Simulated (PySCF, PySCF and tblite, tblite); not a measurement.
# C₇H₆O₂: a path driven as rotation about a bond, and NMR exchange

Aim: the barrier and rate of rotation about a bond in C₇H₆O₂ (`O=Cc1ccccc1O`), and what it does to NMR lines.

Computed with tblite 0.8.0 (tight binding) and PySCF 2.14.0 (DFT, with response routines of our own); each step states its level. Atoms count from 0 throughout.

## Step 1: The molecule as given

15 atoms, charge 0, multiplicity 1; geometry from: force field or distance geometry start.

Bonds of the start (Å): C1–C2 1.48, C1–H9 1.11, C2–C3 1.39, C2–C7 1.41, C3–C4 1.39, C3–H10 1.10, C4–C5 1.40, C4–H11 1.09, C5–C6 1.39, C5–H12 1.09, C6–C7 1.39, C6–H13 1.08, C7–O8 1.36, O0–C1 1.21, O8–H14 0.99.

## Step 2: GFN2-xTB relaxation, start minimum

Job settings and geometry (Å):

```
{"job": {"xc": "GFN2-xTB", "basis": "xTB", "kind": "relax"}, "charge": 0, "multiplicity": 1}
O     -2.968200    -0.134900     0.362800
C     -2.042800    -0.900200     0.187500
C     -0.650000    -0.406400     0.059000
C      0.375700    -1.316900    -0.140900
C      1.689000    -0.871500    -0.261300
C      1.961800     0.497200    -0.220100
C      0.933500     1.419600    -0.033700
C     -0.371300     0.971500     0.110600
O     -1.336300     1.917900     0.288500
H     -2.190800    -1.997300     0.151700
H      0.174400    -2.393800    -0.176100
H      2.497100    -1.583200    -0.413500
H      2.984800     0.852500    -0.313700
H      1.150900     2.480600     0.007500
H     -2.212200     1.472800     0.369600
```

Command:

```console
$ OMP_NUM_THREADS=1 python ens_run.py task.json out
```

This one command runs the whole study; its stages follow in the order run.

Output:

```text
step      E/eV     max force
  0    -711.65238    1.350
  1    -711.71404    0.504
  2    -711.72416    0.356
  3    -711.73574    0.195
  4    -711.73747    0.192
  5    -711.73916    0.110
  6    -711.74061    0.091
  7    -711.74151    0.074
  8    -711.74186    0.045
  9    -711.74218    0.043
 10    -711.74258    0.060
 11    -711.74294    0.053
 12    -711.74311    0.025
 13    -711.74316    0.019
 14    -711.74319    0.016
 15    -711.74321    0.013
 16    -711.74322    0.010
 17    -711.74323    0.009
 18    -711.74324    0.008
 19    -711.74324    0.004
 20    -711.74325    0.003
 21    -711.74325    0.002
```

The energy fell by 0.091 eV, and the atoms moved 0.03 Å (root mean square).

## Step 3: Relaxed scan, rotation

Job settings and geometry (Å):

```
{"job": {"xc": "GFN2-xTB", "basis": "xTB", "coordinate": [["t", [6, 7, 8, 14], 0.5], ["t", [2, 7, 8, 14], 0.5]], "kind": "drive"}, "charge": 0, "multiplicity": 1}
O     -2.996221    -0.149445     0.363845
C     -2.023967    -0.866235     0.196904
C     -0.661523    -0.400730     0.055203
C      0.387231    -1.310460    -0.133545
C      1.682806    -0.872545    -0.266834
C      1.956676     0.493364    -0.214567
C      0.946146     1.409702    -0.031234
C     -0.378492     0.983453     0.107622
O     -1.334480     1.893921     0.285181
H     -2.145985    -1.962695     0.143572
H      0.156192    -2.365360    -0.172214
H      2.485924    -1.578330    -0.411132
H      2.974724     0.837669    -0.319263
H      1.146946     2.468470     0.010143
H     -2.200389     1.427210     0.364407
```

Output:

```text
point  coordinate     E/eV
  0    -75.600     -711.70933
  1    -61.000     -711.61358
  2    -46.200     -711.48024
  3    -31.100     -711.33989
  4    -15.800     -711.22378
  5     -0.300     -711.15320
  6     15.100     -711.13601
  7     30.400     -711.16628
  8     45.600     -711.22557
  9     60.600     -711.29307
 10     75.400     -711.34382
 11     90.000     -711.36290
```

The highest point is number 6, 13.2 kcal/mol above the first.

## Step 4: Nudged elastic band, leg 1

Changed since step 3:

```diff
@@ -1,2 +1,2 @@
-{"job": {"xc": "GFN2-xTB", "basis": "xTB", "coordinate": [["t", [6, 7, 8, 14], 0.5], ["t", [2, 7, 8, 14], 0.5]], "kind": "drive"}, "charge": 0, "multiplicity": 1}
+{"job": {"xc": "GFN2-xTB", "basis": "xTB", "kind": "neb"}, "charge": 0, "multiplicity": 1}
 O     -2.996221    -0.149445     0.363845
```

Output:

```text
image   E - E0 / eV
  0       0.0000
  1       0.0847
  2       0.3551
  3       0.6067
  4       0.5633
  5       0.4288
  6       0.3788
```

The highest point is number 3, 14.0 kcal/mol above the first.

## Step 5: Saddle search, leg 1

Job settings and geometry (Å):

```
{"job": {"xc": "GFN2-xTB", "basis": "xTB", "kind": "saddle"}, "charge": 0, "multiplicity": 1}
O     -3.010338    -0.417133     0.566641
C     -2.050012    -1.005992     0.145332
C     -0.697368    -0.458223    -0.026390
C      0.379443    -1.337369    -0.152532
C      1.675589    -0.869094    -0.215377
C      1.915700     0.496064    -0.158167
C      0.861313     1.384881    -0.063094
C     -0.450280     0.925026    -0.010098
O     -1.484864     1.816590    -0.049529
H     -2.113358    -2.083479    -0.116132
H      0.184080    -2.400022    -0.184338
H      2.498862    -1.560990    -0.308291
H      2.928259     0.869293    -0.199404
H      1.038244     2.450117    -0.044585
H     -1.675270     2.190332     0.815965
```

Output:

```text
step      E/eV     max force
  0    -711.13657   0.0441
  1    -711.13624   0.0484
  2    -711.13627   0.0036
lowest wavenumbers (cm-1): -507.1 81.6 155.7 199.6 243.2 384.9
```

Point group C1; 1 imaginary mode, 507i cm⁻¹, carried by H14. Steps downhill from it reached both ends.

## Step 6: Shieldings, start: PBE0/pcSseg-1

Job settings and geometry (Å):

```
{"job": {"kind": "nmr", "xc": "PBE0", "basis": "pcSseg-1", "pop": false}, "charge": 0, "multiplicity": 1}
O     -2.996221    -0.149445     0.363845
C     -2.023967    -0.866235     0.196904
C     -0.661523    -0.400730     0.055203
C      0.387231    -1.310460    -0.133545
C      1.682806    -0.872545    -0.266834
C      1.956676     0.493364    -0.214567
C      0.946146     1.409702    -0.031234
C     -0.378492     0.983453     0.107622
O     -1.334480     1.893921     0.285181
H     -2.145985    -1.962695     0.143572
H      0.156192    -2.365360    -0.172214
H      2.485924    -1.578330    -0.411132
H      2.974724     0.837669    -0.319263
H      1.146946     2.468470     0.010143
H     -2.200389     1.427210     0.364407
```

Output:

```text
coarse grid: 13496 points
cycle   1  E = -420.0648420599  dE =  1.820e+00  |g| = 8.801e-01  |ddm| = 3.955e+00
cycle   2  E = -419.6914725395  dE =  3.734e-01  |g| = 1.649e+00  |ddm| = 2.615e+00
cycle   3  E = -420.2014496085  dE = -5.100e-01  |g| = 2.326e-01  |ddm| = 2.065e+00
cycle   4  E = -420.2126725634  dE = -1.122e-02  |g| = 7.483e-02  |ddm| = 2.866e-01
cycle   5  E = -420.2136097955  dE = -9.372e-04  |g| = 2.702e-02  |ddm| = 7.880e-02
cycle   6  E = -420.2137658966  dE = -1.561e-04  |g| = 6.795e-03  |ddm| = 3.154e-02
cycle   7  E = -420.2137754172  dE = -9.521e-06  |g| = 1.671e-03  |ddm| = 6.868e-03
final grid: 133104 points
cycle   8  E = -420.2854092359  dE = -1.714e-05  |g| = 1.420e-02  |ddm| = 4.812e-02
cycle   9  E = -420.2852997013  dE =  1.095e-04  |g| = 2.769e-02  |ddm| = 3.914e-02
cycle  10  E = -420.2854483209  dE = -1.486e-04  |g| = 2.227e-03  |ddm| = 2.733e-02
cycle  11  E = -420.2854493284  dE = -1.007e-06  |g| = 4.827e-04  |ddm| = 2.315e-03
cycle  12  E = -420.2854493705  dE = -4.209e-08  |g| = 1.557e-04  |ddm| = 5.541e-04
cycle  13  E = -420.2854493754  dE = -4.941e-09  |g| = 4.228e-05  |ddm| = 1.785e-04
cycle  14  E = -420.2854493758  dE = -3.486e-10  |g| = 1.706e-05  |ddm| = 5.505e-05
converged SCF energy = -420.2854493758

GIAO shielding tensors (ppm)
atom      isotropic    diamagn.    paramagn.     s11        s22        s33       span
  0 O     -234.554     401.739    -636.293   -722.103   -340.133    358.573   1080.676
  1 C      -15.001     243.128    -258.129    -96.599    -30.715     82.310    178.910
  2 C       63.229     267.905    -204.676     -4.772     21.582    172.878    177.650
  3 C       47.119     251.631    -204.512    -55.283     23.629    173.010    228.293
  4 C       63.777     253.688    -189.911    -38.597     51.012    178.917    217.513
  5 C       43.900     254.078    -210.177    -69.166     24.960    175.907    245.073
  6 C       63.324     253.492    -190.167    -22.875     48.476    164.372    187.247
  7 C       15.075     248.090    -233.015    -60.597    -10.356    116.179    176.776
  8 O      195.346     390.650    -195.305     83.314    198.933    303.790    220.476
  9 H       21.686      28.204      -6.517     18.644     21.996     24.419      5.775
 10 H       24.112      32.187      -8.075     21.806     23.885     26.646      4.841
 11 H       24.559      30.353      -5.794     21.364     25.443     26.870      5.506
 12 H       23.920      29.914      -5.993     21.029     23.908     26.824      5.795
 13 H       24.449      30.239      -5.790     21.123     24.533     27.693      6.570
 14 H       19.578      32.301     -12.722      6.330     19.147     33.258     26.927
```

Run time: 39 s. Hardware: 1 thread of Arm Neoverse N1, shared host; peak memory 0.77 GiB.

Key values: HOMO -6.97 eV, LUMO -2.05 eV; dipole 3.03 D.

## Step 7: Shieldings, saddle of leg 1: PBE0/pcSseg-1

Job settings and geometry (Å):

```
{"job": {"kind": "nmr", "xc": "PBE0", "basis": "pcSseg-1", "pop": false}, "charge": 0, "multiplicity": 1}
O     -3.015627    -0.420331     0.552231
C     -2.052102    -1.007834     0.136195
C     -0.697756    -0.460898    -0.026068
C      0.380257    -1.339031    -0.146394
C      1.675438    -0.868431    -0.210525
C      1.912707     0.497614    -0.164007
C      0.857405     1.385367    -0.069469
C     -0.452907     0.922356    -0.008032
O     -1.493671     1.806012    -0.030260
H     -2.113605    -2.083616    -0.131844
H      0.186089    -2.401911    -0.171370
H      2.500489    -1.558879    -0.296416
H      2.924366     0.872230    -0.211055
H      1.033836     2.450883    -0.053835
H     -1.644917     2.206468     0.830848
```

Output:

```text
coarse grid: 13496 points
cycle   1  E = -420.0152275101  dE =  1.808e+00  |g| = 9.334e-01  |ddm| = 3.961e+00
cycle   2  E = -419.5462792285  dE =  4.689e-01  |g| = 1.807e+00  |ddm| = 3.478e+00
cycle   3  E = -420.1736493182  dE = -6.274e-01  |g| = 2.505e-01  |ddm| = 2.770e+00
cycle   4  E = -420.1857861452  dE = -1.214e-02  |g| = 8.732e-02  |ddm| = 3.224e-01
cycle   5  E = -420.1870398464  dE = -1.254e-03  |g| = 2.895e-02  |ddm| = 9.668e-02
cycle   6  E = -420.1872307915  dE = -1.909e-04  |g| = 7.805e-03  |ddm| = 3.572e-02
cycle   7  E = -420.1872451637  dE = -1.437e-05  |g| = 2.826e-03  |ddm| = 1.034e-02
cycle   8  E = -420.1872469403  dE = -1.777e-06  |g| = 7.615e-04  |ddm| = 3.432e-03
final grid: 133104 points
cycle   9  E = -420.2599033671  dE = -1.701e-05  |g| = 1.359e-02  |ddm| = 4.622e-02
cycle  10  E = -420.2598120082  dE =  9.136e-05  |g| = 2.570e-02  |ddm| = 3.847e-02
cycle  11  E = -420.2599387536  dE = -1.267e-04  |g| = 2.734e-03  |ddm| = 2.794e-02
cycle  12  E = -420.2599402445  dE = -1.491e-06  |g| = 4.439e-04  |ddm| = 2.900e-03
cycle  13  E = -420.2599402798  dE = -3.530e-08  |g| = 1.562e-04  |ddm| = 5.912e-04
cycle  14  E = -420.2599402849  dE = -5.176e-09  |g| = 4.901e-05  |ddm| = 1.957e-04
cycle  15  E = -420.2599402855  dE = -5.526e-10  |g| = 1.905e-05  |ddm| = 6.377e-05
converged SCF energy = -420.2599402855

GIAO shielding tensors (ppm)
atom      isotropic    diamagn.    paramagn.     s11        s22        s33       span
  0 O     -363.683     397.664    -761.347  -1032.720   -423.263    364.934   1397.653
  1 C       -8.187     240.348    -248.535    -95.683     -8.206     79.327    175.009
  2 C       50.473     266.194    -215.721    -24.830     15.309    160.941    185.771
  3 C       47.021     251.736    -204.715    -54.821     20.896    174.987    229.808
  4 C       57.838     253.641    -195.803    -48.916     42.784    179.645    228.561
  5 C       47.266     254.611    -207.345    -64.046     31.003    174.841    238.887
  6 C       54.635     255.037    -200.402    -39.623     44.226    159.301    198.924
  7 C       21.175     247.244    -226.069    -66.985     16.560    113.950    180.935
  8 O      241.303     387.419    -146.116    176.010    226.831    321.069    145.059
  9 H       21.375      27.234      -5.858     18.360     21.840     23.927      5.567
 10 H       23.956      32.075      -8.119     21.548     23.774     26.546      4.997
 11 H       24.160      30.295      -6.135     20.986     24.761     26.733      5.747
 12 H       23.947      30.161      -6.215     20.802     24.131     26.907      6.106
 13 H       24.188      31.065      -6.877     20.956     23.698     27.910      6.954
 14 H       28.652      31.655      -3.002     22.177     23.851     39.929     17.752
```

It took 40 s on 1 thread of Arm Neoverse N1, shared host; peak memory 0.8 GiB.

In short: HOMO -7.24 eV, LUMO -1.77 eV; dipole 3.56 D.

## Step 8: Shieldings, end: PBE0/pcSseg-1

Job settings and geometry (Å):

```
{"job": {"kind": "nmr", "xc": "PBE0", "basis": "pcSseg-1", "pop": false}, "charge": 0, "multiplicity": 1}
O     -3.102112    -0.493171     0.290171
C     -2.066634    -1.081062     0.121586
C     -0.723265    -0.502935     0.026442
C      0.369965    -1.348661    -0.169468
C      1.654042    -0.855877    -0.261993
C      1.868431     0.511452    -0.158250
C      0.804913     1.369954     0.034438
C     -0.498368     0.884029     0.128893
O     -1.541711     1.707011     0.314991
H     -2.053212    -2.187993     0.019641
H      0.191028    -2.411301    -0.248732
H      2.486272    -1.525487    -0.413003
H      2.869564     0.909804    -0.227816
H      0.975255     2.435978     0.114627
H     -1.248351     2.625817     0.367891
```

Output:

```text
coarse grid: 13496 points
cycle   1  E = -420.0203399518  dE =  1.839e+00  |g| = 9.297e-01  |ddm| = 3.977e+00
cycle   2  E = -419.5302128439  dE =  4.901e-01  |g| = 1.830e+00  |ddm| = 3.882e+00
cycle   3  E = -420.1805446997  dE = -6.503e-01  |g| = 2.421e-01  |ddm| = 3.123e+00
cycle   4  E = -420.1920944082  dE = -1.155e-02  |g| = 9.077e-02  |ddm| = 3.379e-01
cycle   5  E = -420.1935405082  dE = -1.446e-03  |g| = 3.214e-02  |ddm| = 1.046e-01
cycle   6  E = -420.1937826168  dE = -2.421e-04  |g| = 7.817e-03  |ddm| = 3.710e-02
cycle   7  E = -420.1937973043  dE = -1.469e-05  |g| = 2.516e-03  |ddm| = 1.028e-02
cycle   8  E = -420.1937986293  dE = -1.325e-06  |g| = 7.934e-04  |ddm| = 3.448e-03
final grid: 133104 points
cycle   9  E = -420.2661087951  dE = -1.457e-05  |g| = 1.388e-02  |ddm| = 4.332e-02
cycle  10  E = -420.2660098992  dE =  9.890e-05  |g| = 2.646e-02  |ddm| = 4.041e-02
cycle  11  E = -420.2661460045  dE = -1.361e-04  |g| = 2.628e-03  |ddm| = 2.987e-02
cycle  12  E = -420.2661473863  dE = -1.382e-06  |g| = 5.022e-04  |ddm| = 3.049e-03
cycle  13  E = -420.2661474299  dE = -4.364e-08  |g| = 1.729e-04  |ddm| = 6.267e-04
cycle  14  E = -420.2661474360  dE = -6.026e-09  |g| = 4.551e-05  |ddm| = 2.188e-04
cycle  15  E = -420.2661474364  dE = -4.385e-10  |g| = 1.947e-05  |ddm| = 6.074e-05
converged SCF energy = -420.2661474364

GIAO shielding tensors (ppm)
atom      isotropic    diamagn.    paramagn.     s11        s22        s33       span
  0 O     -359.688     396.671    -756.358  -1029.539   -413.322    363.798   1393.337
  1 C       -5.683     239.354    -245.037    -93.651     -0.995     77.596    171.247
  2 C       59.526     265.167    -205.641     -3.355     18.678    163.256    166.612
  3 C       44.403     251.128    -206.724    -57.918     17.041    174.086    232.004
  4 C       62.398     253.699    -191.301    -41.839     50.045    178.989    220.828
  5 C       46.983     254.173    -207.190    -64.300     30.716    174.533    238.833
  6 C       66.342     259.314    -192.973    -18.881     64.562    153.344    172.226
  7 C       22.076     249.078    -227.002    -58.747      4.599    120.375    179.121
  8 O      192.072     386.164    -194.092    118.484    219.481    238.251    119.767
  9 H       21.453      27.266      -5.813     18.337     21.968     24.054      5.717
 10 H       23.964      31.997      -8.033     21.700     23.702     26.489      4.789
 11 H       24.443      30.351      -5.907     21.293     25.267     26.770      5.477
 12 H       24.091      30.239      -6.148     21.013     24.276     26.984      5.971
 13 H       24.970      32.294      -7.323     21.561     25.044     28.306      6.746
 14 H       26.699      31.385      -4.686     19.477     25.702     34.918     15.440
```

Wall time 41 s (1 thread of Arm Neoverse N1, shared host); peak memory 0.88 GiB.

Key values: HOMO -7.00 eV, LUMO -1.66 eV; dipole 4.17 D.

## Step 9: The path in numbers

Job settings and geometry (Å):

```
{"job": {"smiles": "O=Cc1ccccc1O", "charge": 0, "mult": 1, "motion": "rotation", "what": "aryl ether", "atoms": [7, 8], "drives": [{"terms": [["t", [6, 7, 8, 14], 0.5], ["t", [2, 7, 8, 14], 0.5]], "by": 180, "n": 12}], "study": "path", "level": {"kind": "nmr", "xc": "PBE0", "basis": "pcSseg-1"}, "fields": [80, 100, 800], "first": 4, "seed": 34, "kind": "path"}, "charge": 0, "multiplicity": 1}
O     -2.996221    -0.149445     0.363845
C     -2.023967    -0.866235     0.196904
C     -0.661523    -0.400730     0.055203
C      0.387231    -1.310460    -0.133545
C      1.682806    -0.872545    -0.266834
C      1.956676     0.493364    -0.214567
C      0.946146     1.409702    -0.031234
C     -0.378492     0.983453     0.107622
O     -1.334480     1.893921     0.285181
H     -2.145985    -1.962695     0.143572
H      0.156192    -2.365360    -0.172214
H      2.485924    -1.578330    -0.411132
H      2.974724     0.837669    -0.319263
H      1.146946     2.468470     0.010143
H     -2.200389     1.427210     0.364407
```

Output:

```text
stationary points (kcal/mol above the start)
  n  kind          group   xTB      DFT    lowest mode
  0  minimum      Cs       0.00     0.00     127.6
  1  saddle       C1      14.00    16.09    -507.1
  2  minimum      Cs       8.74    12.22      73.4

GFN2-xTB energies: T/K, barrier G, reaction G (kcal/mol), k forward, k back (1/s)
 150.00    12.78     8.32   1.48e-06   1.97e+06
 200.00    12.72     8.26      0.104   1.09e+08
 250.00    12.67     8.18       88.2   1.26e+09
 298.15    12.61     8.11   7.04e+03   6.21e+09
 350.00    12.57     8.03   2.08e+05   2.14e+10
 400.00    12.53     7.95   2.39e+06   5.25e+10
 500.00    12.47     7.79   7.37e+07   1.86e+11

PBE0/pcSseg-1 + D3(BJ) energies: T/K, barrier G, reaction G (kcal/mol), k forward, k back (1/s)
 150.00    14.87    11.80   1.35e-09   2.12e+08
 200.00    14.81    11.74   0.000544   3.65e+09
 250.00    14.75    11.67       1.32   2.08e+10
 298.15    14.70    11.59        208   6.53e+10
 350.00    14.65    11.51   1.03e+04   1.59e+11
 400.00    14.61    11.43   1.73e+05   3.03e+11
 500.00    14.56    11.27   9.01e+06   7.58e+11
```

Barriers by level (kcal/mol; entropies in cal/(mol K)). Zero-point and thermal terms come from xTB in every row. ΔG‡ leaves symmetry out; the rate counts equivalent paths (a factor of 2); effective ΔG‡, where given, is the barrier that would give that rate by Eyring's equation alone:

```
                 level    ΔE‡  with zero-point    ΔH‡  ΔS‡  ΔG‡ (298 K)  ΔE of reaction  k at 298 K (1/s)  effective ΔG‡
              GFN2-xTB  14.00            12.91  13.07  1.5        12.61            8.74             7e+03          12.20
PBE0/pcSseg-1 + D3(BJ)  16.08            15.00  15.16  1.5        14.70           12.22           2.1e+02          14.29
```

Sites that the driver pairs across this motion, and where their lines would merge (no couplings; faster rotations or exchange between molecules can average them sooner):

```
nucleus        sites: shielding (ppm)  proton frequency (MHz)  spread (Hz)  coalescence (K)  lines at 298 K
    ¹⁷O  O0: -234.6; O0 (end): -359.7                     800        13576        not given               –
     ¹H  H14: 19.58; H14 (end): 26.70                     800         5696        not given               –
    ¹³C     C1: -15.0; C1 (end): -5.7                     800         1875        not given               –
    ¹³C      C7: 15.1; C7 (end): 22.1                     800         1408        not given               –
    ¹³C      C2: 63.2; C2 (end): 59.5                     800          745        not given               –
    ¹³C      C5: 43.9; C5 (end): 47.0                     800          620        not given               –
    ¹³C      C6: 63.3; C6 (end): 66.3                     800          607        not given               –
    ¹³C      C3: 47.1; C3 (end): 44.4                     800          546        not given               –
```

A dash: the driver gave no coalescence for this row (it judged the minor form too scarce).

Rows that set an atom against itself at the end compare its shielding in the two forms.

Lines of quadrupolar nuclei are broad, so their coalescence could hardly be seen.

(Continued in part 2 of 2.)
